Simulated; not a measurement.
# Zn2SeS: the cell at several levels of theory

How does the equilibrium cell of Zn2SeS, ordered on the rocksalt lattice (R-3m) with 4 atoms a cell depend on the functional? It is relaxed with PBE and r2SCAN. This is a trial cell built on a prototype, not taken from a measured structure, and it needn't be the compound's ground state.

Code: an electronic-structure code. PAW datasets, plane waves, zero pressure. Values at 0 K without nuclear motion; spin polarisation is off, and the phase may be a hypothetical one.

## 1. The cell

This is the cell as the run starts from it, not yet at rest; its lengths are not the crystal's.

Space group R-3m (No. 166), trigonal; a = 3.424 Å, c = 16.773 Å in the conventional setting, 14.19 Å³ an atom. S has 6 Zn at 2.42 Å; Se has 6 Zn at 2.42 Å; Zn has 3 S at 2.42 Å and 3 Se at 2.42 Å.

The structure in full:

Space group R-3m:H (No. 166). a = 3.424 Å, b = 3.424 Å, c = 16.773 Å, α = 90.00°, β = 90.00°, γ = 120.00°
| atom | site | symmetry | x | y | z |
| --- | --- | --- | --- | --- | --- |
| S | 3a | -3m | 0.0000 | 0.0000 | 0.0000 |
| Se | 3b | -3m | 0.3333 | 0.6667 | 0.1667 |
| Zn | 6c | 3m | 0.0000 | 0.0000 | 0.2500 |

## 2. Relaxing with PBE

File input.yaml:

```yaml
crystal:
  lattice:
    - [1.7119306195, 0.988383604, 5.5911419906]
    - [-1.7119306195, 0.988383604, 5.5911419906]
    - [0.0, -1.9767672081, 5.5911419906]
  atoms:
    - { symbol: S, position: [1.0, 0.0, 0.0] }
    - { symbol: Se, position: [0.5, 0.5, 0.5] }
    - { symbol: Zn, position: [0.25, 0.25, 0.25] }
    - { symbol: Zn, position: [0.75, 0.75, 0.75] }
kpoints:
  mp_grid: { grid: [8, 8, 8] }
hamiltonian:
  xc: pbe
scf:
  occupations: { method: fermi_dirac, width: 0.02 }
relax:
  f_tol: 0.005
  cell: {}
output:
  write_density: true
  write_potential: true
  elf: true
  volumetric_format: npy
```

Launch:

```console
$ dft run input.yaml --threads 2 --pin off --max-ram 2211MiB --backend cpu --events-out ev --progress --plain --runs-dir out
```

What it wrote:

```text
Warning: RAYON_NUM_THREADS=2 ignored (pool sized by the plan → 2); use --threads N
basis.fft_grid_basis auto: the FFT boxes are laid along the combinations [[1, -1, 0], [0, 1, 0], [0, -1, 1]] of the cell's own vectors, 3.424, 5.930 and 3.424 Å long. The dense box has 24×40×24 points. Along the cell's own vectors, as sized, it would have 40×40×40, 2.78 times as many. Of the 12 symmetry operations that the crystal satisfies within crystal.symmetry.tolerance (time reversal apart; of a slab, those that keep its plane) the dense box along the cell's own vectors carries 12, and the one as laid loses 8 of those. basis.fft_grid_basis: typed keeps the cell's own vectors: state it where this run's energies or levels are differenced outside the engine with another run's, or held beside a run that keeps those vectors. Those combinations have planes normal to reciprocal vector 3, as the cell's own vectors have. Each planar average written beside output.write_density, output.write_potential has a row for each plane of the box: 24. The volumetric files lie along those combinations, not along the cell's own vectors: a cube or XSF file states them, and fields.json those of NumPy files.
Engine: dft, x86_64-unknown-linux-gnu
Pseudopotentials: kind: paw
Pseudopotential: S, paw, valence charge 6, recommended cutoff 420 eV (normal), S.paw
Pseudopotential: Se, paw, valence charge 16, recommended cutoff 420 eV (normal), Se.paw
Pseudopotential: Zn, paw, valence charge 12, recommended cutoff 420 eV (normal), Zn.paw
Functional definition: PBE
  parameter kappa = 0.804
  parameter beta = 0.06672455060314922
  exchange = pbe_x(kappa = kappa, mu = beta*pi^2/3)
  correlation = pbe_c(beta = beta)
Crystal: 4 atoms, lattice volume = 56.763 Å³
Basis set: ecut = 420 eV, 1105 PW (Γ), FFT grids on a1−a2, a2, −a2+a3, exchange–correlation on 48×80×48 points (8 copies of the dense FFT grid, shifted against one another)
Bands: 28, of which v1, the nominal top of the filled ones, is band 23 counted from 1 (22 counted from 0)
Symmetry: 12 space group operations
Space group: R-3m (ITA 166), of the structure as read, at distance tolerance 3.8e-5 Å
k-points: 65 of 512
Non-local potential: S, projectors of the file, l = 0: 2, l = 1: 2, l = 2: 2
Non-local potential: Se, projectors of the file, l = 0: 2, l = 1: 2, l = 2: 3, l = 3: 1
Non-local potential: Zn, projectors of the file, l = 0: 2, l = 1: 2, l = 2: 3, l = 3: 1
PAW form: soft (Blöchl's): semilocal exchange-correlation on the pseudo side does not see the compensation charge
PAW one-centre angular grid: S, 110 points (default); XC on 64 Gauss nodes
PAW one-centre angular grid: Se, 590 points (default); XC on 64 Gauss nodes
PAW one-centre angular grid: Zn, 590 points (default); XC on 64 Gauss nodes
Initial density: superposition of atomic densities (neutral atoms: chi_scale 0, normalization atom), corrected by the library's trained network
Initial wavefunctions: pseudopotential atomic-orbital guess
Functional: x = pbe(κ = 0.804, μ = 0.2195149727645171), c = pbe(β = 0.06672455060314922)
SCF iter   1: F=—  HF=-13009.708909 eV  |F-HF|=—  |Δ(HF+E_count)|=         —  Δρ=1.66e-3  dr2=1.72e-3  ethr=1.77e-3  ⟨swp⟩=6.1  Hψ=8591  notcnv=0
preconditioner: auto → Kerker (q_TF=auto, 2.634 Å⁻¹)  [metal: Δε(μ)=0.004 eV  Ē_g=11.840 eV  σ=0.020 eV  W_gap=0.05  n_scr=22 (ndim 8)  ℏωp=29.6 eV  f_vac=0.000  D(μ)=1.78/eV (n_scr^D=16)]
SCF iter   2: F=—  HF=-13009.708231 eV  |F-HF|=—  |Δ(HF+E_count)|=   6.78e-4  Δρ=6.85e-4  dr2=2.53e-4  ethr=3.74e-6  ⟨swp⟩=2.0  Hψ=4095  notcnv=0  defer=51
SCF iter   3: F=—  HF=-13009.708278 eV  |F-HF|=—  |Δ(HF+E_count)|=   4.67e-5  Δρ=4.58e-4  dr2=1.13e-4  ethr=5.50e-7  ⟨swp⟩=2.0  Hψ=3184  notcnv=0  defer=51
SCF iter   4: F=—  HF=-13009.708275 eV  |F-HF|=—  |Δ(HF+E_count)|=   2.38e-6  Δρ=1.13e-4  dr2=1.55e-5  ethr=2.47e-7  ⟨swp⟩=2.0  Hψ=2824  notcnv=0  defer=51
SCF iter   5: F=—  HF=-13009.708289 eV  |F-HF|=—  |Δ(HF+E_count)|=   1.39e-5  Δρ=7.90e-5  dr2=5.79e-6  ethr=3.38e-8  ⟨swp⟩=2.0  Hψ=3258  notcnv=0  defer=51
SCF iter   6: F=—  HF=-13009.708289 eV  |F-HF|=—  |Δ(HF+E_count)|=   8.07e-7  Δρ=3.65e-5  dr2=1.81e-6  ethr=1.26e-8  ⟨swp⟩=2.0  Hψ=2694  notcnv=0  defer=51
SCF iter   7: F=—  HF=-13009.708288 eV  |F-HF|=—  |Δ(HF+E_count)|=   2.27e-7  Δρ=1.11e-5  dr2=1.76e-7  ethr=3.92e-9  ⟨swp⟩=2.8  Hψ=3177  notcnv=0  defer=51
SCF iter   8: F=-13009.708288 eV  HF=-13009.708288 eV  |F-HF|=1.03e-8  |Δ(HF+E_count)|=   2.06e-8  Δρ=5.55e-6  dr2=1.62e-8  ethr=2.17e-10  ⟨swp⟩=8.6  Hψ=12370  notcnv=0
SCF 1 converged in 8 iterations: F = -13009.708288 eV  dr2 = 1.62e-8
relax step   1: F+E_penalty+E_count = -13009.70828825 eV  Δ(F+E_penalty+E_count) = +0.000e0 eV  max|allowed force component| = 1.039e0 eV/Å  Δτ_max = 0.0000 Å  P = +31.699 GPa  Ω = 56.763 Å³  (8 SCF iters, dr2 threshold 1.00e-7 eV, accepted)
Crystal: 4 atoms, lattice volume = 65.463 Å³
Basis set: ecut = 420 eV, 1249 PW (Γ), FFT grids on a1−a2, a2, −a2+a3, exchange–correlation on 48×80×48 points (8 copies of the dense FFT grid, shifted against one another)
Initial density: handed on by an earlier stage of this run
Initial wavefunctions: those handed on with the density
iter 1 solved again at ethr=8.08e-5 eV; its pass at ethr=3.10e-3 eV (dr2=3.72e-2 eV) is discarded
SCF iter   1: F=—  HF=-13010.798669 eV  |F-HF|=—  |Δ(HF+E_count)|=         —  Δρ=8.29e-3  dr2=3.66e-2  ethr=8.08e-5  ⟨swp⟩=2.0  Hψ=11986  notcnv=0
preconditioner: auto → Kerker (q_TF=auto, 2.572 Å⁻¹)  [metal: Δε(μ)=0.007 eV  Ē_g=11.132 eV  σ=0.020 eV  W_gap=0.09  n_scr=22 (ndim 8)  ℏωp=27.5 eV  f_vac=0.000  D(μ)=1.59/eV (n_scr^D=8)]
SCF iter   2: F=—  HF=-13010.792022 eV  |F-HF|=—  |Δ(HF+E_count)|=   6.65e-3  Δρ=4.78e-3  dr2=1.24e-2  ethr=7.95e-5  ⟨swp⟩=2.8  Hψ=2312  notcnv=0
SCF iter   3: F=—  HF=-13010.791597 eV  |F-HF|=—  |Δ(HF+E_count)|=   4.24e-4  Δρ=1.60e-3  dr2=1.81e-3  ethr=2.70e-5  ⟨swp⟩=3.0  Hψ=3502  notcnv=0
SCF iter   4: F=—  HF=-13010.791100 eV  |F-HF|=—  |Δ(HF+E_count)|=   4.98e-4  Δρ=8.46e-4  dr2=7.57e-4  ethr=3.93e-6  ⟨swp⟩=2.0  Hψ=3576  notcnv=0
SCF iter   5: F=—  HF=-13010.791195 eV  |F-HF|=—  |Δ(HF+E_count)|=   9.54e-5  Δρ=2.70e-4  dr2=1.43e-4  ethr=1.65e-6  ⟨swp⟩=2.8  Hψ=3340  notcnv=0
SCF iter   6: F=—  HF=-13010.791185 eV  |F-HF|=—  |Δ(HF+E_count)|=   1.03e-5  Δρ=1.35e-4  dr2=2.55e-5  ethr=3.11e-7  ⟨swp⟩=2.0  Hψ=3312  notcnv=0
SCF iter   7: F=—  HF=-13010.791178 eV  |F-HF|=—  |Δ(HF+E_count)|=   7.34e-6  Δρ=7.52e-5  dr2=6.66e-6  ethr=5.54e-8  ⟨swp⟩=2.0  Hψ=3320  notcnv=0
SCF iter   8: F=—  HF=-13010.791176 eV  |F-HF|=—  |Δ(HF+E_count)|=   1.53e-6  Δρ=2.10e-5  dr2=7.41e-7  ethr=1.45e-8  ⟨swp⟩=2.0  Hψ=2794  notcnv=0
SCF iter   9: F=-13010.791176 eV  HF=-13010.791176 eV  |F-HF|=9.83e-9  |Δ(HF+E_count)|=   9.62e-8  Δρ=6.92e-6  dr2=3.38e-8  ethr=8.70e-10  ⟨swp⟩=9.0  Hψ=13715  notcnv=0
SCF 2 converged in 9 iterations: F = -13010.791176 eV  dr2 = 3.38e-8
relax step   2: F+E_penalty+E_count = -13010.79117627 eV  Δ(F+E_penalty+E_count) = -1.083e0 eV  max|allowed force component| = 2.161e-1 eV/Å  Δτ_max = 0.0487 Å  P = +8.942 GPa  Ω = 65.463 Å³  energy of the carried Pulay correction = -5.703e-3 eV  (9 SCF iters, dr2 threshold 4.00e-7 eV, accepted)
Crystal: 4 atoms, lattice volume = 69.675 Å³
Basis set: ecut = 420 eV, 1365 PW (Γ), FFT grids on a1−a2, a2, −a2+a3, exchange–correlation on 48×80×48 points (8 copies of the dense FFT grid, shifted against one another)
iter 1 solved again at ethr=1.12e-5 eV; its pass at ethr=3.10e-3 eV (dr2=5.16e-3 eV) is discarded
SCF iter   1: F=—  HF=-13010.939163 eV  |F-HF|=—  |Δ(HF+E_count)|=         —  Δρ=2.64e-3  dr2=5.08e-3  ethr=1.12e-5  ⟨swp⟩=2.0  Hψ=11425  notcnv=0
preconditioner: auto → Kerker (q_TF=auto, 2.546 Å⁻¹)  [metal: Δε(μ)=0.027 eV  Ē_g=10.817 eV  σ=0.020 eV  W_gap=0.31  n_scr=22 (ndim 8)  ℏωp=26.7 eV  f_vac=0.000  D(μ)=1.42/eV (n_scr^D=2)]
SCF iter   2: F=—  HF=-13010.938305 eV  |F-HF|=—  |Δ(HF+E_count)|=   8.58e-4  Δρ=1.64e-3  dr2=1.71e-3  ethr=1.10e-5  ⟨swp⟩=3.1  Hψ=3149  notcnv=0
SCF iter   3: F=—  HF=-13010.938376 eV  |F-HF|=—  |Δ(HF+E_count)|=   7.10e-5  Δρ=7.26e-4  dr2=3.65e-4  ethr=3.71e-6  ⟨swp⟩=2.1  Hψ=3189  notcnv=0
SCF iter   4: F=—  HF=-13010.938255 eV  |F-HF|=—  |Δ(HF+E_count)|=   1.21e-4  Δρ=2.95e-4  dr2=8.84e-5  ethr=7.94e-7  ⟨swp⟩=2.1  Hψ=2913  notcnv=0
SCF iter   5: F=—  HF=-13010.938274 eV  |F-HF|=—  |Δ(HF+E_count)|=   1.86e-5  Δρ=8.82e-5  dr2=1.39e-5  ethr=1.92e-7  ⟨swp⟩=2.0  Hψ=2966  notcnv=0
SCF iter   6: F=—  HF=-13010.938275 eV  |F-HF|=—  |Δ(HF+E_count)|=   1.47e-6  Δρ=3.01e-5  dr2=1.29e-6  ethr=3.02e-8  ⟨swp⟩=2.0  Hψ=3311  notcnv=0
SCF iter   7: F=—  HF=-13010.938275 eV  |F-HF|=—  |Δ(HF+E_count)|=   3.87e-7  Δρ=1.59e-5  dr2=6.04e-7  ethr=8.70e-10  ⟨swp⟩=9.7  Hψ=16950  notcnv=0
SCF iter   8: F=-13010.938275 eV  HF=-13010.938275 eV  |F-HF|=4.00e-8  |Δ(HF+E_count)|=   1.23e-7  Δρ=6.95e-6  dr2=1.04e-7  ethr=8.70e-10  ⟨swp⟩=8.9  Hψ=12687  notcnv=0
SCF 3 converged in 8 iterations: F = -13010.938275 eV  dr2 = 1.04e-7
relax step   3: F+E_penalty+E_count = -13010.93827459 eV  Δ(F+E_penalty+E_count) = -1.471e-1 eV  max|allowed force component| = 6.983e-2 eV/Å  Δτ_max = 0.0129 Å  P = +2.488 GPa  Ω = 69.675 Å³  energy of the carried Pulay correction = -8.184e-3 eV  (8 SCF iters, dr2 threshold 4.00e-7 eV, accepted)
[... 12 lines left out ...]
relax step   4: F+E_penalty+E_count = -13010.95317693 eV  Δ(F+E_penalty+E_count) = -1.490e-2 eV  max|allowed force component| = 8.093e-3 eV/Å  Δτ_max = 0.0067 Å  P = +0.270 GPa  Ω = 71.501 Å³  energy of the carried Pulay correction = -9.211e-3 eV  (7 SCF iters, dr2 threshold 4.00e-7 eV, accepted)
[... 9 lines left out ...]
relax step   5: F+E_penalty+E_count = -13010.95365731 eV  Δ(F+E_penalty+E_count) = -4.804e-4 eV  max|allowed force component| = 1.763e-3 eV/Å  Δτ_max = 0.0004 Å  P = -0.043 GPa  Ω = 71.775 Å³  energy of the carried Pulay correction = -9.362e-3 eV  (5 SCF iters, dr2 threshold 4.00e-7 eV, accepted)
[... 8 lines left out ...]
relax step   6: F+E_penalty+E_count = -13010.95372433 eV  Δ(F+E_penalty+E_count) = -6.703e-5 eV  max|allowed force component| = 4.765e-4 eV/Å  Δτ_max = 0.0001 Å  P = +0.001 GPa  Ω = 71.737 Å³  energy of the carried Pulay correction = -9.341e-3 eV  (4 SCF iters, dr2 threshold 5.66e-8 eV, accepted)
[... 14 lines left out ...]
relax step   7: F+E_penalty+E_count = -13010.96479617 eV  Δ(F+E_penalty+E_count) = -1.107e-2 eV  max|allowed force component| = 4.195e-3 eV/Å  Δτ_max = 0.0000 Å  P = +0.108 GPa  Ω = 71.737 Å³  stress off target by 1.18e-1 GPa  SCF on the basis re-selected at this cell (its energy is not comparable with the rows above)  (9 SCF iters)
[... 9 lines left out ...]
relax step   8: F+E_penalty+E_count = -13010.96478986 eV  Δ(F+E_penalty+E_count) = +6.312e-6 eV  max|allowed force component| = 2.097e-3 eV/Å  Δτ_max = 0.0003 Å  P = +0.009 GPa  Ω = 71.829 Å³  energy of the carried Pulay correction = -4.203e-5 eV  (4 SCF iters, dr2 threshold 3.50e-8 eV, accepted)
iter 1 solved again at ethr=8.65e-8 eV; its pass at ethr=3.10e-3 eV (dr2=3.98e-5 eV) is discarded
SCF iter   1: F=—  HF=-13010.964754 eV  |F-HF|=—  |Δ(HF+E_count)|=         —  Δρ=9.81e-5  dr2=1.66e-7  ethr=8.65e-8  ⟨swp⟩=2.9  Hψ=13083  notcnv=0
preconditioner: auto → Kerker (q_TF=auto, 2.533 Å⁻¹)  [metal: Δε(μ)=0.018 eV  Ē_g=10.702 eV  σ=0.020 eV  W_gap=0.22  n_scr=22 (ndim 8)  ℏωp=26.3 eV  f_vac=0.000  D(μ)=1.47/eV (n_scr^D=2)]
SCF iter   2: F=—  HF=-13010.964813 eV  |F-HF|=—  |Δ(HF+E_count)|=   5.90e-5  Δρ=4.99e-5  dr2=5.32e-8  ethr=3.61e-10  ⟨swp⟩=1.8  Hψ=2515  notcnv=0
SCF iter   3: F=—  HF=-13010.964832 eV  |F-HF|=—  |Δ(HF+E_count)|=   1.89e-5  Δρ=2.59e-6  dr2=3.96e-9  ethr=1.16e-10  ⟨swp⟩=2.0  Hψ=2673  notcnv=0
SCF iter   4: F=—  HF=-13010.964832 eV  |F-HF|=—  |Δ(HF+E_count)|=   1.23e-8  Δρ=1.77e-6  dr2=1.18e-9  ethr=8.62e-12  ⟨swp⟩=2.0  Hψ=2905  notcnv=0
SCF iter   5: F=—  HF=-13010.964832 eV  |F-HF|=—  |Δ(HF+E_count)|=   1.14e-8  Δρ=6.10e-7  dr2=3.18e-10  ethr=2.56e-12  ⟨swp⟩=2.0  Hψ=2759  notcnv=0
SCF iter   6: F=-13010.964832 eV  HF=-13010.964832 eV  |F-HF|=3.64e-12  |Δ(HF+E_count)|=  5.18e-10  Δρ=1.97e-7  dr2=3.39e-11  ethr=1.00e-12  ⟨swp⟩=4.6  Hψ=9956  notcnv=0
SCF 9 converged in 6 iterations: F = -13010.964832 eV  dr2 = 3.39e-11
relax step   9: F+E_penalty+E_count = -13010.96483203 eV  Δ(F+E_penalty+E_count) = -4.217e-5 eV  max|allowed force component| = 2.138e-3 eV/Å  Δτ_max = 0.0000 Å  P = +0.009 GPa  Ω = 71.829 Å³  stress off target by 9.77e-3 GPa  SCF on the basis re-selected at this cell (its energy is not comparable with the rows above)  (6 SCF iters)
basis re-selected at this cell: Δ(F+E_penalty+E_count) = -4.217e-5 eV, ΔP = -0.000 GPa vs the last step (what re-selecting the basis moved, of the pressure what is left beyond the Pulay correction that the steps carried, after the strain that the cell walked since its last selection, with what the two solves' SCF thresholds leave and, on support functions, any second-order correction that the steps lacked; it is no measure of the basis error at this ecutwfc). This SCF's stress stands 9.77e-3 GPa from its target on what of the cell is left free (relax.cell.stress_tol is 5.00e-2 GPa) and its largest allowed force component is 2.14e-3 eV/Å (relax.f_tol is 5.00e-3 eV/Å): within both
SCF converged after 6 iterations
Free energy (F): -13010.964832 eV
Harris-Foulkes:  -13010.964832 eV  (|F-HF|=3.64e-12)
Internal energy: -13010.962988 eV  (E = F + TS)
E sigma→0 (E₀):  -13010.963910 eV
Entropy (-TS):   -0.001845 eV (-0.461 meV/atom)
Fermi energy:    8.877918 eV
--- Per-component energies (eV) ---
  E_band       = -277.565047
  E_kinetic    = 487.130112
  E_local      = -5889.264174  (includes V_loc(G=0)·N_el)
  E_nonlocal   = 665.691297
  E_hartree    = 2667.856588
  E_xc         = -474.380686
  E_vxc        = -288.014426  (∫ρ·V_xc dr)
  E_paw        = -6172.565824  (= ΣΔE_a)
  E_vpaw       = -588.819929  (= ΣTr[D̂ρ^β])
  E_aug_tail   = -0.001334  (compensation charges beyond the density's cutoff)
  E_ewald      = -4295.428967
  E_smearing   = -0.001845  (= −TS)
  E_closure    = 0.000000  (closes the sum)
  Σ components = -13010.964832   (vs F -13010.964832, Δ=0.00e0)
--- Forces (eV/Å), atoms counted from 1 ---
  atom   1  S      0.00000000     0.00000000     0.00000000
  atom   2  Se     0.00000000     0.00000000     0.00000000
  atom   3  Zn     0.00000000     0.00000000    -0.00213843
  atom   4  Zn     0.00000000    -0.00000000     0.00213843
  max |Σ_I F_I| component: 2.31e-18 eV/Å
--- Stress (GPa, compression-positive) ---
        0.009769       0.000000      -0.000000
        0.000000       0.009769       0.000000
        0.000000       0.000000       0.007654
  P = ⅓ Tr σ = 0.0091 GPa (0.091 kbar)
--- Band table (eV; the first three rows and the last of 65) ---
  k-point 0: bands = ["-38.1048", "-38.1048", "-38.1036", "-38.0979", "-38.0979", "-5.0441", "-3.5657", "1.6271", "2.0128", "2.0128", "2.2887", "2.2887", "2.3033", "2.3033", "2.3060", "2.4364", "2.4364", "3.2174", "7.9537", "7.9537", "8.1441", "8.9207", "8.9207", "9.8912", "12.3725", "14.0318", "14.0318", "15.5422"]
  k-point 1: bands = ["-38.1049", "-38.1048", "-38.1036", "-38.0979", "-38.0978", "-4.8905", "-3.5173", "1.7561", "2.0348", "2.0709", "2.2300", "2.2784", "2.2897", "2.3159", "2.3200", "2.4350", "2.4412", "3.3039", "6.8619", "7.6512", "7.7893", "8.1196", "8.6621", "11.1742", "12.6126", "13.6611", "14.5612", "16.6087"]
  k-point 2: bands = ["-38.1050", "-38.1048", "-38.1034", "-38.0979", "-38.0975", "-4.4681", "-3.3999", "1.9547", "2.0845", "2.0845", "2.2211", "2.2469", "2.2537", "2.3437", "2.3698", "2.4364", "2.4889", "3.7056", "5.3691", "5.7990", "7.4174", "7.9581", "8.1638", "11.4487", "12.4578", "14.5528", "15.2971", "15.6935"]
  k-point 64: bands = ["-38.1048", "-38.1048", "-38.1036", "-38.0979", "-38.0979", "-4.4620", "-4.3938", "2.1165", "2.1165", "2.1484", "2.1807", "2.1807", "2.2381", "2.3489", "2.3489", "2.3879", "2.3879", "4.7883", "4.8792", "7.9785", "7.9785", "8.8312", "8.8312", "12.1350", "12.5415", "15.3150", "15.3150", "15.5205"]
--- Relaxed structure (7 steps of the walk, 7 accepted, 2 SCFs on fresh bases) ---
  F+E_penalty+E_count = -13010.96483203 eV   max|allowed force component| = 2.138e-3 eV/Å   (the final SCF, on the basis selected at the relaxed cell)
  cell:  # Å, volume = 71.8289 Å³
    - [1.8474535747794818, 1.0666278186961606, 6.075212201374629]
    - [-1.8474535747794818, 1.0666278186961606, 6.075212201374629]
    - [4.957881162400469e-34, -2.1332556374466494, 6.075212201365091]
  atoms:
    - { symbol: S, position: [0.9999999999999999, -5.551115123125783e-17, 0.0] }
    - { symbol: Se, position: [0.49999999999999994, 0.49999999999999994, 0.5] }
    - { symbol: Zn, position: [0.254033772925154, 0.254033772925154, 0.254033772925154] }
    - { symbol: Zn, position: [0.7459662270748458, 0.7459662270748458, 0.745966227074846] }
```

Wall time 1.8 min (2 threads of Intel Xeon at 2.50GHz (Skylake/Cascade Lake), shared host); peak memory 0.47 GiB.

Step by step:

| step | energy change (meV/atom) | largest force (eV/Å) | pressure (GPa) | volume (Å³/atom) |
| --- | --- | --- | --- | --- |
| 1 | 0.0 | 1.0394 | 31.70 | 14.191 |
| 2 | -270.7 | 0.2161 | 8.94 | 16.366 |
| 3 | -307.5 | 0.0698 | 2.49 | 17.419 |
| 4 | -311.2 | 0.0081 | 0.27 | 17.875 |
| 5 | -311.3 | 0.0018 | -0.04 | 17.944 |
| 6 | -311.4 | 0.0005 | 0.00 | 17.934 |
| 7 | -314.1 | 0.0042 | 0.11 | 17.934 |
| 8 | -314.1 | 0.0021 | 0.01 | 17.957 |
| 9 | -314.1 | 0.0021 | 0.01 | 17.957 |

Step 7 solves the same cell on a plane-wave basis chosen anew, so the energy can jump there without a move.

The table lists every geometry solved, with passes on a fresh basis, whose energies don't compare exactly with the rows above.

```
                       before   after    change
                a (Å)   3.424   3.695   +7.92 %
                c (Å)  16.773  18.226   +8.66 %
     volume (Å³/atom)  14.191  17.957  +26.54 %
shortest distance (Å)   2.421   2.577   +6.43 %
          space group    R-3m    R-3m      same
```

Axes a, b and c in the maps are those of this run's conventional cell (a, b, c = 3.695, 3.695, 18.226 Å).

Density in a lattice plane of the grid's cell (edges 3.69 and 18.23 Å, at 0.000 of the third edge), which holds S and Se and Zn.

Ten even steps from '0' (-0.02 e/Å³) to '9' (43.47 e/Å³):
```
000000
000000
000000
000000
800000
000000
000000
000000
000000
900000
000000
000000
000000
000000
800000
000000
000000
000000
000000
000000
```
Columns run along the first of these edges and rows up along the second, over one cell in 6 and 20 even steps from the bottom left corner. Atoms in the plane (fractional): S at (0.00, 0.00), Se at (0.00, 0.50), Zn at (0.00, 0.25), Zn at (1.00, 0.75).

ELF in the same plane.

Values, 12 rows by 6 columns:
```
0.25 0.15 0.13 0.15 0.13 0.15
0.08 0.19 0.64 0.74 0.64 0.19
0.00 0.09 0.14 0.10 0.14 0.08
0.08 0.16 0.62 0.77 0.62 0.16
0.33 0.21 0.13 0.14 0.13 0.21
0.08 0.71 0.64 0.10 0.64 0.71
0.33 0.21 0.13 0.14 0.13 0.21
0.08 0.16 0.62 0.77 0.62 0.16
0.00 0.08 0.14 0.10 0.14 0.09
0.08 0.19 0.64 0.74 0.64 0.19
0.25 0.15 0.13 0.15 0.13 0.15
0.03 0.79 0.62 0.09 0.62 0.79
```
Columns run along the first of these edges and rows up along the second, over one cell in 6 and 12 even steps from the bottom left corner. Atoms in the plane (fractional): S at (0.00, 0.00), Se at (0.00, 0.50), Zn at (0.00, 0.25), Zn at (1.00, 0.75).

Both are smooth fields of the valence electrons: close to the nuclei they are not physical.

Maxima of ELF outside the ion cores: 0.87 in the shell around S, 0.8 Å from S; 0.81 in the shell around Se, 0.8 Å from Se.

(Continued in part 2 of 2.)
